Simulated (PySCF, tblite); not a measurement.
# C4H12FGeN: geometry, infrared bands and NMR shifts

Aim: predict the infrared bands and NMR shifts of C4H12FGeN (`CC(C)[NH][Ge@H]([CH3])[F]`).

The runs use tblite 0.8.0 and PySCF 2.14.0, with density-fitted response routines of our own; the level of theory stands in each step. All values are computed, except where a source is named. Atoms are numbered from 0 throughout.

**1. The starting structure**

19 atoms, charge 0, multiplicity 1; geometry from: force field or distance geometry start.

Bonds of the start (Å): C0–C1 1.53, C1–C2 1.51, C1–N3 1.43, N3–Ge4 1.82, Ge4–C5 1.93, Ge4–F6 1.77, C0–H7 1.12, C0–H8 1.11, C0–H9 1.12, C1–H10 1.10, C2–H11 1.14, C2–H12 1.08, C2–H13 1.12, N3–H14 1.05, Ge4–H15 1.57, C5–H16 1.12, C5–H17 1.09, C5–H18 1.12.

**2. Optimising the geometry with GFN2-xTB**

The job: settings as JSON, then the geometry in Å.

```
{"job": {"kind": "relax", "xc": "GFN2-xTB", "basis": "xTB"}, "charge": 0, "multiplicity": 1}
C     -2.121900    -0.344500     1.081000
C     -0.881900     0.195600     0.362300
C     -1.415200     0.724900    -0.945100
N     -0.056400    -0.945500     0.145100
Ge     1.546100    -0.697000    -0.675900
C      2.753500     0.542500     0.185200
F      1.355400    -0.134900    -2.341300
H     -2.082300    -0.030200     2.150900
H     -2.137000    -1.451600     0.997600
H     -3.036500     0.126200     0.641300
H     -0.439200     1.008600     0.948300
H     -2.305300     0.061800    -1.197300
H     -0.722600     0.675600    -1.768100
H     -1.844400     1.749200    -0.834100
H     -0.062900    -1.641000     0.933900
H      2.282700    -2.079400    -0.632800
H      3.342800    -0.023500     0.956400
H      2.289500     1.448800     0.561100
H      3.525800     0.823800    -0.576000
```

On the command line:

```bash
$ OMP_NUM_THREADS=1 python probes_run.py task.json out
```

One launch serves the whole session: the jobs run in the order shown.

What it wrote:

```text
step      E/eV     max force
  0    -660.80691    1.975
  1    -661.06734    0.937
  2    -661.15899    0.649
  3    -661.22025    0.658
  4    -661.29919    0.614
  5    -661.34679    0.488
  6    -661.37806    0.342
  7    -661.40294    0.339
  8    -661.42565    0.374
  9    -661.44415    0.363
 10    -661.45822    0.311
 11    -661.46688    0.245
 12    -661.47270    0.189
 13    -661.47750    0.203
 14    -661.48172    0.157
 15    -661.48527    0.167
 16    -661.48836    0.138
 17    -661.49143    0.196
 18    -661.49490    0.196
 19    -661.49884    0.150
 20    -661.50352    0.171
 21    -661.50951    0.175
 22    -661.51709    0.267
 23    -661.52578    0.324
 24    -661.53443    0.287
 25    -661.54156    0.164
 26    -661.54664    0.212
 27    -661.55135    0.248
 28    -661.55673    0.264
 29    -661.56158    0.298
 30    -661.56701    0.205
 31    -661.57207    0.161
 32    -661.57614    0.215
 33    -661.58140    0.279
 34    -661.58827    0.257
 35    -661.59372    0.147
 36    -661.59746    0.117
 37    -661.59933    0.199
 38    -661.60290    0.239
 39    -661.60555    0.130
 40    -661.60875    0.107
 41    -661.60948    0.109
 42    -661.61132    0.061
 43    -661.61192    0.055
 44    -661.61260    0.064
 45    -661.61321    0.091
 46    -661.61380    0.078
 47    -661.61420    0.045
 48    -661.61447    0.049
 49    -661.61474    0.052
 50    -661.61507    0.064
 51    -661.61553    0.055
 52    -661.61593    0.048
 53    -661.61632    0.052
 54    -661.61684    0.068
 55    -661.61764    0.079
 56    -661.61888    0.097
 57    -661.62076    0.150
 58    -661.62367    0.222
 59    -661.62862    0.280
 60    -661.60599    1.449
 61    -661.64039    0.551
 62    -661.65156    0.308
 63    -661.66333    0.899
 64    -661.67425    0.414
 65    -661.69137    0.450
 66    -661.70689    0.337
 67    -661.71818    0.304
 68    -661.70142    1.026
 69    -661.72252    0.113
 70    -661.72404    0.101
 71    -661.72757    0.139
 72    -661.72898    0.091
 73    -661.73161    0.124
 74    -661.73249    0.103
 75    -661.73354    0.074
 76    -661.73423    0.064
 77    -661.73507    0.080
 78    -661.73600    0.089
 79    -661.73736    0.086
 80    -661.73890    0.064
 81    -661.74009    0.055
 82    -661.74077    0.051
 83    -661.74132    0.065
 84    -661.74198    0.083
 85    -661.74264    0.081
 86    -661.74325    0.070
 87    -661.74379    0.062
 88    -661.74436    0.058
 89    -661.74498    0.058
 90    -661.74557    0.065
 91    -661.74600    0.051
 92    -661.74632    0.036
 93    -661.74664    0.040
 94    -661.74698    0.052
 95    -661.74737    0.057
 96    -661.74779    0.063
 97    -661.74813    0.052
 98    -661.74839    0.037
 99    -661.74867    0.038
100    -661.74901    0.046
101    -661.74944    0.050
102    -661.74994    0.048
103    -661.75031    0.039
104    -661.75048    0.036
105    -661.75061    0.029
106    -661.75075    0.024
107    -661.75090    0.031
108    -661.75102    0.022
109    -661.75110    0.021
110    -661.75115    0.022
111    -661.75120    0.023
112    -661.75129    0.029
113    -661.75142    0.026
114    -661.75159    0.035
115    -661.75181    0.038
116    -661.75213    0.042
117    -661.75261    0.064
118    -661.75321    0.063
119    -661.75369    0.037
120    -661.75398    0.029
121    -661.75408    0.036
122    -661.75420    0.027
123    -661.75431    0.025
124    -661.75466    0.030
125    -661.75485    0.034
126    -661.75525    0.039
127    -661.75561    0.035
128    -661.75591    0.038
129    -661.75614    0.052
130    -661.75641    0.036
131    -661.75675    0.038
132    -661.75695    0.033
133    -661.75717    0.034
134    -661.75741    0.037
135    -661.75763    0.030
136    -661.75779    0.024
137    -661.75793    0.027
138    -661.75809    0.039
139    -661.75823    0.043
140    -661.75843    0.031
141    -661.75860    0.023
142    -661.75870    0.024
143    -661.75886    0.031
144    -661.75900    0.026
145    -661.75915    0.025
146    -661.75928    0.030
147    -661.75944    0.043
148    -661.75962    0.032
149    -661.75988    0.047
150    -661.76022    0.062
151    -661.76057    0.056
152    -661.76091    0.052
153    -661.76119    0.041
154    -661.76134    0.046
155    -661.76147    0.024
156    -661.76155    0.016
157    -661.76162    0.015
158    -661.76165    0.011
159    -661.76167    0.007
```

Step by step: (not every step is listed)

| step | energy from step 0 (eV) | largest force (eV/Å) |
| --- | --- | --- |
| 0 | 0.0000 | 1.9750 |
| 1 | -0.2604 | 0.9369 |
| 2 | -0.3521 | 0.6487 |
| 3 | -0.4133 | 0.6580 |
| 4 | -0.4923 | 0.6141 |
| 5 | -0.5399 | 0.4879 |
| 6 | -0.5711 | 0.3421 |
| 7 | -0.5960 | 0.3386 |
| 8 | -0.6187 | 0.3737 |
| 22 | -0.7102 | 0.2674 |
| 36 | -0.7905 | 0.1172 |
| 50 | -0.8082 | 0.0637 |
| 64 | -0.8673 | 0.4139 |
| 78 | -0.9291 | 0.0887 |
| 92 | -0.9394 | 0.0364 |
| 106 | -0.9438 | 0.0236 |
| 120 | -0.9471 | 0.0293 |
| 134 | -0.9505 | 0.0371 |
| 148 | -0.9527 | 0.0322 |
| 154 | -0.9544 | 0.0463 |
| 155 | -0.9546 | 0.0243 |
| 156 | -0.9546 | 0.0159 |
| 157 | -0.9547 | 0.0152 |
| 158 | -0.9547 | 0.0115 |
| 159 | -0.9548 | 0.0075 |

Distances of close pairs at the start and the end, largest changes first:

| bond | before (Å) | after (Å) | change (Å) |
| --- | --- | --- | --- |
| Ge4–H15 | 1.567 | 1.505 | -0.062 |
| C2–H11 | 1.138 | 1.088 | -0.050 |
| N3–H14 | 1.052 | 1.012 | -0.040 |
| C5–H16 | 1.124 | 1.085 | -0.038 |
| Ge4–C5 | 1.933 | 1.967 | +0.035 |
| C5–H18 | 1.120 | 1.086 | -0.034 |
| C0–H9 | 1.119 | 1.087 | -0.032 |
| C1–N3 | 1.425 | 1.455 | +0.030 |

The final coordinates are the input of the step that follows.

**3. Vibrational analysis with GFN2-xTB**

The job: settings as JSON, then the geometry in Å.

```
{"job": {"kind": "ir", "xc": "GFN2-xTB", "basis": "xTB"}, "charge": 0, "multiplicity": 1}
C     -1.950222    -0.254242     1.321095
C     -0.892661     0.150817     0.296469
C     -1.546580     0.681646    -0.978878
N     -0.014623    -0.979099     0.033445
Ge     1.693957    -0.861051    -0.522682
C      2.667336     0.671347     0.235519
F      1.758607    -0.586462    -2.293128
H     -1.475112    -0.635292     2.221516
H     -2.589816    -1.033612     0.911272
H     -2.568744     0.600028     1.584083
H     -0.266685     0.941784     0.726649
H     -2.198607    -0.075737    -1.409624
H     -0.779850     0.931425    -1.709859
H     -2.135580     1.570016    -0.764776
H     -0.542177    -1.762475    -0.329431
H      2.273044    -2.248730    -0.450139
H      2.557903     0.698233     1.314784
H      2.276730     1.595215    -0.184070
H      3.723278     0.605439    -0.009707
```

What it wrote:

```text
mode    cm-1     km/mol
  1      35.9      2.09
  2      57.9      3.24
  3      88.2      0.18
  4     107.6      0.44
  5     162.6      7.99
  6     167.8     17.36
  7     196.3      0.10
  8     213.4     11.65
  9     243.8      8.40
 10     299.9      9.32
 11     395.4      7.27
 12     426.1    119.39
 13     435.9      7.35
 14     501.5    121.88
 15     573.9     12.25
 16     597.1     95.11
 17     643.3     48.80
 18     694.5    125.82
 19     779.3     76.45
 20     792.6    108.05
 21     894.6      5.73
 22     942.9      2.31
 23     969.5      0.61
 24     996.8     12.90
 25    1115.9     65.68
 26    1138.2     17.99
 27    1175.3     75.27
 28    1254.5      0.97
 29    1308.1      9.97
 30    1310.2      6.85
 31    1364.0     56.72
 32    1397.5      7.00
 33    1410.8      5.23
 34    1441.9      1.15
 35    1447.8      2.87
 36    1484.6      0.59
 37    1489.3      1.27
 38    1493.9      3.36
 39    1500.9      3.14
 40    1934.1    399.70
 41    2908.8     50.91
 42    3013.4     13.44
 43    3022.5      8.37
 44    3026.8     30.90
 45    3028.8     14.27
 46    3029.4     52.99
 47    3033.7      8.59
 48    3037.3     15.74
 49    3041.1     66.25
 50    3042.7     29.81
 51    3390.9      3.49
```

Which atoms move in the most intense modes:

| cm⁻¹ | km/mol | atoms |
| --- | --- | --- |
| 426 | 119.4 | F6 75 %, Ge4 19 % |
| 502 | 121.9 | N3 42 %, H14 40 % |
| 597 | 95.1 | H15 74 % |
| 694 | 125.8 | N3 39 %, H14 16 %, H15 16 %, Ge4 10 % |
| 779 | 76.5 | H16 47 %, C5 17 %, H17 17 %, H18 14 % |
| 793 | 108.0 | H18 36 %, H17 32 %, C5 16 % |
| 1175 | 75.3 | C1 35 %, H10 12 % |
| 1934 | 399.7 | H15 99 % |

**4. NMR shieldings: PBE0/pcSseg-1**

Same as in step 3 but for these lines:

```diff
@@ -1,2 +1,2 @@
-{"job": {"kind": "ir", "xc": "GFN2-xTB", "basis": "xTB"}, "charge": 0, "multiplicity": 1}
+{"job": {"kind": "nmr", "xc": "PBE0", "basis": "pcSseg-1"}, "charge": 0, "multiplicity": 1}
 C     -1.950222    -0.254242     1.321095
```

With the program's defaults for keys left out, this is: GIAO PBE0/pcSseg-1 NMR shielding, non-relativistic, gas phase.

What it wrote:

```text
coarse grid: 68224 points
cycle   1  E = -2390.2805839038  dE = -2.490e-01  |g| = 1.147e+00  |ddm| = 3.774e+00
cycle   2  E = -2390.1102925046  dE =  1.703e-01  |g| = 1.541e+00  |ddm| = 1.604e+00
cycle   3  E = -2390.4305444274  dE = -3.203e-01  |g| = 2.151e-01  |ddm| = 1.078e+00
cycle   4  E = -2390.4369235997  dE = -6.379e-03  |g| = 7.147e-02  |ddm| = 1.634e-01
cycle   5  E = -2390.4376802420  dE = -7.566e-04  |g| = 1.518e-02  |ddm| = 5.414e-02
cycle   6  E = -2390.4377266027  dE = -4.636e-05  |g| = 5.053e-03  |ddm| = 1.506e-02
cycle   7  E = -2390.4377318643  dE = -5.262e-06  |g| = 9.996e-04  |ddm| = 4.705e-03
final grid: 144936 points
cycle   8  E = -2390.4376482241  dE = -8.054e-09  |g| = 1.210e-03  |ddm| = 3.042e-03
cycle   9  E = -2390.4376479682  dE =  2.559e-07  |g| = 1.637e-03  |ddm| = 2.289e-03
cycle  10  E = -2390.4376485607  dE = -5.925e-07  |g| = 1.409e-04  |ddm| = 1.278e-03
cycle  11  E = -2390.4376485650  dE = -4.323e-09  |g| = 3.444e-05  |ddm| = 1.364e-04
cycle  12  E = -2390.4376485652  dE = -1.983e-10  |g| = 4.223e-06  |ddm| = 2.612e-05
converged SCF energy = -2390.4376485652

GIAO shielding tensors (ppm)
atom      isotropic    diamagn.    paramagn.     s11        s22        s33       span
  0 C      157.639     247.425     -89.785    138.106    147.788    187.024     48.919
  1 C      136.798     243.078    -106.279    116.009    136.535    157.850     41.841
  2 C      155.093     249.607     -94.514    134.281    146.067    184.930     50.650
  3 N      179.898     328.772    -148.874    150.000    178.183    211.511     61.511
  4 Ge    1270.596    2755.624   -1485.028   1177.694   1294.755   1339.340    161.646
  5 C      188.885     253.601     -64.715    177.357    191.022    198.277     20.921
  6 F      340.850     478.695    -137.845    279.177    359.840    383.533    104.356
  7 H       30.267      30.368      -0.102     26.076     28.380     36.344     10.268
  8 H       30.817      30.778       0.039     27.833     29.006     35.612      7.779
  9 H       30.507      29.870       0.637     26.194     27.788     37.538     11.344
 10 H       28.722      34.677      -5.955     24.135     30.483     31.547      7.411
 11 H       30.756      31.761      -1.005     28.255     28.703     35.310      7.055
 12 H       30.082      32.256      -2.174     25.232     30.478     34.535      9.304
 13 H       30.502      31.061      -0.558     26.215     27.607     37.685     11.470
 14 H       30.618      36.024      -5.406     23.311     30.785     37.758     14.447
 15 H       26.260      28.416      -2.156     19.347     20.870     38.563     19.216
 16 H       31.370      31.506      -0.136     25.891     28.862     39.358     13.467
 17 H       30.774      32.251      -1.477     25.766     29.078     37.477     11.711
 18 H       30.923      27.190       3.733     25.918     27.498     39.352     13.434
```

Wall time 86 s (1 thread of Arm Neoverse N1, shared host); peak memory 1 GiB.

Shifts follow as δ = σ(reference) − σ, with reference shieldings (ppm) from runs at the same level and on the same kind of geometry: 1H TMS 31.72, 13C TMS 186.9, 19F CFCl3 170.9, 15N NH3 267.7, 73Ge GeMe4 1331. The references are single molecules in the gas phase, so shifts against H2O, NH3, PH3, H3PO4 or CFCl3 are not on the usual liquid scales and can be off by tens of ppm. Atoms listed in one row are averaged.

| atoms | environment | σ (ppm) | δ (ppm) |
| --- | --- | --- | --- |
| C1 | sp3 CH bonded to N | 136.8 | 50.1 |
| C2 | methyl carbon | 155.1 | 31.8 |
| C0 | methyl carbon | 157.6 | 29.3 |
| C5 | methyl carbon bonded to Ge | 188.9 | -2.0 |
| H15 | hydrogen on a germanium bonded to C, F, N | 26.26 | 5.46 |
| H10 | hydrogen on an sp3 CH bonded to N | 28.72 | 3.00 |
| H11, H12, H13 | hydrogen on a methyl carbon | 30.45 | 1.27 |
| H7, H8, H9 | hydrogen on a methyl carbon | 30.53 | 1.19 |
| H14 | hydrogen on a nitrogen bonded to C, Ge | 30.62 | 1.10 |
| H16, H17, H18 | hydrogen on a methyl carbon bonded to Ge | 31.02 | 0.69 |
| N3 | nitrogen bonded to C, Ge, H | 179.9 | 87.8 |
| Ge4 | germanium bonded to C, F, N, H | 1271 | 60 |
| F6 | fluorine bonded to Ge | 340.9 | -169.9 |

The run also stored atomic charges by several schemes (e):

| atoms | Mulliken | IAO | Hirshfeld | ESP fit |
| --- | --- | --- | --- | --- |
| C0 | -0.20 | -0.42 | -0.12 | -0.63 |
| C1 | -0.16 | 0.02 | 0.02 | 0.73 |
| C2 | -0.21 | -0.43 | -0.13 | -0.65 |
| N3 | -0.72 | -0.64 | -0.24 | -1.03 |
| Ge4 | 1.01 | 1.13 | 0.49 | 0.98 |
| C5 | -0.58 | -0.70 | -0.19 | -0.79 |
| F6 | -0.52 | -0.57 | -0.30 | -0.43 |

Mayer bond orders: C0–C1 1.04, C1–C2 1.03, C1–N3 0.92, N3–Ge4 0.95, Ge4–C5 1.00, Ge4–F6 0.76.

Orbitals, density, ELF and potential are computed afterwards from the orbital file.

Frontier orbitals at PBE0/pcSseg-1, with the share of their density that lies nearest to each atom:

| orbital | energy (eV) | lies on |
| --- | --- | --- |
| HOMO | -7.00 | N3 62 %; H14 7 %; C2 7 % |
| LUMO | 0.96 | H10, H16, H17 about 12 % each; H18 9 %; C5 7 % |

ELF in a plane through or near 7 of the atoms.

Ten even steps from '0' (0.00) to '9' (1.00):
```
0000000000000000000000000000
0000000000000000000000000000
0000000000000000000000000000
0000000000000022000000000000
0000000000000699200000000000
0000000011100999733200000000
0000000000000899646300000000
0000000000000378417410000000
0000242222100016754200000000
0003998566310156741000000000
0007999516510698431342000000
0007999274410899545998200000
0001786799710697138999500000
0000011999920021026999300000
0000001999920000011464000000
0000000477300000010000000000
0000000000000000000000000000
0000000000000000000000000000
0000000000000000000000000000
0000000000000000000000000000
```
The map spans 12.6 Å across and 9.3 Å up, centred on the molecule. Atoms in the plane (x, y in Å): C2 (1.4, 1.2), C5 (-2.6, -0.6), H9 (2.8, -1.2), H10 (0.4, -0.6), H12 (0.5, 1.9), H16 (-2.4, -1.6), H18 (-3.7, -0.5).

On the surface of density 0.002 e/bohr³ the electrostatic potential runs from -1.73 V near F6 to 1.38 V near H14.

**5. Summary of results**

| quantity | value |
| --- | --- |
| strongest single infrared mode (GFN2-xTB) | 1934 cm⁻¹, 400 km/mol |
| zero-point energy (GFN2-xTB) | 95.9 kcal/mol |
| 13C shifts against TMS (PBE0/pcSseg-1) | 50.1, 31.8, 29.3, -2.0 ppm |
| 1H shifts against TMS (PBE0/pcSseg-1, means over atoms taken as alike) | 5.46, 3.00, 1.27, 1.19, 1.10, 0.69 ppm |
| 15N shifts against NH3 (PBE0/pcSseg-1) | 87.8 ppm |
| 73Ge shifts against GeMe4 (PBE0/pcSseg-1) | 60 ppm |
| 19F shifts against CFCl3 (PBE0/pcSseg-1) | -169.9 ppm |
| surface potential, least and greatest | -1.73 V and 1.38 V |

The optimisation took 159 steps and gained 0.955 eV; among the close pairs (by a distance rule), Ge4–H15 changed most, from 1.567 to 1.505 Å. No mode is imaginary among the 51: a minimum at this level. The strongest single mode, at 1934 cm⁻¹, moves mainly H15. GFN2-xTB is a fitted tight-binding method: band positions and strengths are rough. Its intensities can rank the bands wrongly. C1 (sp3 CH bonded to N) lies farthest downfield among carbon, at 50.1 ppm; deshielded by the electronegative neighbour. At PBE0/pcSseg-1: The widest tensor belongs to Ge4: span 162 ppm, with a paramagnetic part of -1485 ppm. Spin-orbit coupling is left out, which matters for shieldings and couplings at and beside the heavy atoms.
